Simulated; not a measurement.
**As⁺ in [Ar] 3d10 4p2 4d2: an all-electron calculation**

Aim: the levels, the sizes of the orbitals and the parts of the energy of the arsenic ion As+.

Method: scalar-relativistic Kohn-Sham, BP86, spin-polarised, spherical densities, finite nucleus; open shells are filled with parallel spins first. Code: a radial shooting solver on a logarithmic mesh, Libxc functionals.

### Step 1. Starting point

```
element            : arsenic (Z = 33)
charge             : +1
electrons          : 32
configuration      : [Ar] 3d10 4p2 4d2
nuclear rms radius : 4.0968 fm
```

Outer shells as boxes (Hund's rule):

As⁺
```
[Ar] core
3d [↑↓][↑↓][↑↓][↑↓][↑↓]
4p [↑ ][↑ ][  ]
4d [↑ ][↑ ][  ][  ][  ]
```

In the logs a row gives level, spin channel, occupation and eigenvalue; Etot, Ekin, Encl (electron-nucleus), Eh (Hartree) and Exc are energies, all in hartree; err is the last residual, it the number of iterations.

### Step 2. The calculation

Settings of this run:

```text
Z 33
configuration [Ar] 3d10 4p2 4d2
relativity scalar-relativistic
functional b88,p86
spin polarised
nucleus finite rms 4.0968 fm
c 137.035999084
```

Launch:

```
> python run_ks.py task.json out
```

This one command runs every case of the session in turn.

Standard output:

```text
1s      1   1.0000        -431.55947828
2s      1   1.0000         -55.38644290
2p      1   3.0000         -48.65928973
3s      1   1.0000          -7.73221654
3p      1   3.0000          -5.65140512
3d      1   5.0000          -2.22830596
4p      1   2.0000          -0.73616449
4d      1   2.0000          -0.24893833
1s      2   1.0000        -431.55513051
2s      2   1.0000         -55.38225498
2p      2   3.0000         -48.65384750
3s      2   1.0000          -7.72403903
3p      2   3.0000          -5.64202008
3d      2   5.0000          -2.21354252
4p      2   0.0000          -0.61336891
4d      2   0.0000          -0.15966041
Etot -2259.5353545558637
Ekin 2303.0416844143574
Encl -5424.081254060525
Eh 945.2362667849322
Exc -83.73205169462821
err 4.5649856697895205e-09
it 20
```

Residual by iteration: 4.6e+00, 2.1e+00, 5.2e-01, 2.3e-01, 1.4e-01, 1.1e-02, 5.4e-04, 2.8e-04, 1.1e-04, 8.6e-05, 1.9e-05, 4.7e-06, 1.6e-07, 1.4e-07, 1.9e-08, 2.6e-08, 1.7e-08, 6.7e-09, 4.6e-09, 4.6e-09.

### Step 3. Radial structure

Radial moments (bohr):

| level | occupation | energy (eV) | <r> | outermost maximum (interpolated) | 90 % within | nodes |
| --- | --- | --- | --- | --- | --- | --- |
| 1s up | 1 | -11743.3 | 0.04549 | 0.0297 | 0.0813 | 0 |
| 1s down | 1 | -11743.2 | 0.04549 | 0.0297 | 0.0813 | 0 |
| 2s up | 1 | -1507.1 | 0.2027 | 0.170 | 0.314 | 1 |
| 2s down | 1 | -1507.0 | 0.2027 | 0.170 | 0.314 | 1 |
| 2p up | 3 | -1324.1 | 0.1772 | 0.136 | 0.289 | 0 |
| 2p down | 3 | -1323.9 | 0.1772 | 0.136 | 0.289 | 0 |
| 3s up | 1 | -210.40 | 0.5982 | 0.522 | 0.893 | 2 |
| 3s down | 1 | -210.18 | 0.5979 | 0.522 | 0.892 | 2 |
| 3p up | 3 | -153.78 | 0.6168 | 0.521 | 0.946 | 1 |
| 3p down | 3 | -153.53 | 0.6161 | 0.521 | 0.944 | 1 |
| 3d up | 5 | -60.635 | 0.6735 | 0.477 | 1.13 | 0 |
| 3d down | 5 | -60.234 | 0.6680 | 0.476 | 1.11 | 0 |
| 4p up | 2 | -20.032 | 2.102 | 1.79 | 3.14 | 2 |
| 4d up | 2 | -6.774 | 3.394 | 2.78 | 5.22 | 1 |

Radial density 4πr²ρ:

| r (bohr) | 4πr²ρ (e/bohr) |
| --- | --- |
| 0.00201 | 1.313 |
| 0.00310 | 2.827 |
| 0.00474 | 5.778 |
| 0.00724 | 11.15 |
| 0.0111 | 19.75 |
| 0.0169 | 30.68 |
| 0.0258 | 39.38 |
| 0.0395 | 39.35 |
| 0.0608 | 33.40 |
| 0.0930 | 37.97 |
| 0.142 | 47.67 |
| 0.217 | 34.95 |
| 0.332 | 24.90 |
| 0.507 | 30.79 |
| 0.775 | 17.80 |
| 1.19 | 4.392 |
| 1.82 | 1.885 |
| 2.79 | 1.209 |
| 4.26 | 0.4308 |
| 6.50 | 0.05842 |

Electron localisation function: r (bohr), ELF and a bar.

```
  0.00152  1.00 ##############################
  0.00233  1.00 ##############################
  0.00355  1.00 ##############################
  0.00543  1.00 ##############################
  0.00837  1.00 ##############################
   0.0128  1.00 ##############################
   0.0195  0.99 ##############################
   0.0299  0.96 #############################
   0.0456  0.67 ####################
   0.0697  0.29 #########
    0.107  0.58 ##################
    0.164  0.79 ########################
    0.251  0.35 ###########
    0.383  0.45 ##############
    0.585  0.78 #######################
    0.894  0.54 ################
     1.37  0.13 ####
     2.09  0.42 ############
     3.22  0.28 ########
     4.92  0.09 ###
     7.51  0.01
```

Slater integrals of the outer shells (eV):

| integral | shells | value |
| --- | --- | --- |
| F0 | 4d, 4d | 7.250 |
| F2 | 4d, 4d | 3.716 |
| F4 | 4d, 4d | 2.426 |
| F0 | 4d, 4p | 8.645 |
| F2 | 4d, 4p | 3.846 |
| G1 | 4d, 4p | 4.348 |
| G3 | 4d, 4p | 2.636 |
| F0 | 4d, 3d | 9.794 |
| F2 | 4d, 3d | 1.256 |
| F4 | 4d, 3d | 0.499 |

X-ray form factor f at sin θ/λ (1/Å): 0.05: 31.21, 0.15: 27.53, 0.25: 24.23, 0.4: 19.81, 0.6: 14.55, 1: 8.41, 1.5: 5.92.

### Step 4. Summary of results

```
                        quantity                   value
                    total energy     -2259.53535 hartree
exchange-correlation share of it                  3.71 %
                            −T/E                  1.0193
          highest occupied level        4d up, -6.774 eV
    most extended occupied level  4d up, <r> = 3.39 bohr
 radius at density 0.001 e/bohr³               4.77 bohr
    maxima of the radial density                       3
```

**Reading.** 4 principal shells are occupied and 3 maxima appear in the radial density; where shells overlap, one shows as a shoulder or not at all. −T/E is 1.019: with relativity the kinetic term as defined here no longer equals −E. This is not the tabulated ground configuration, so its levels and sizes aren't those of the ground state, and no measured value stands beside it.

Time and hardware: the run behind this took 0.25 s of wall time on one thread (processor not recorded).
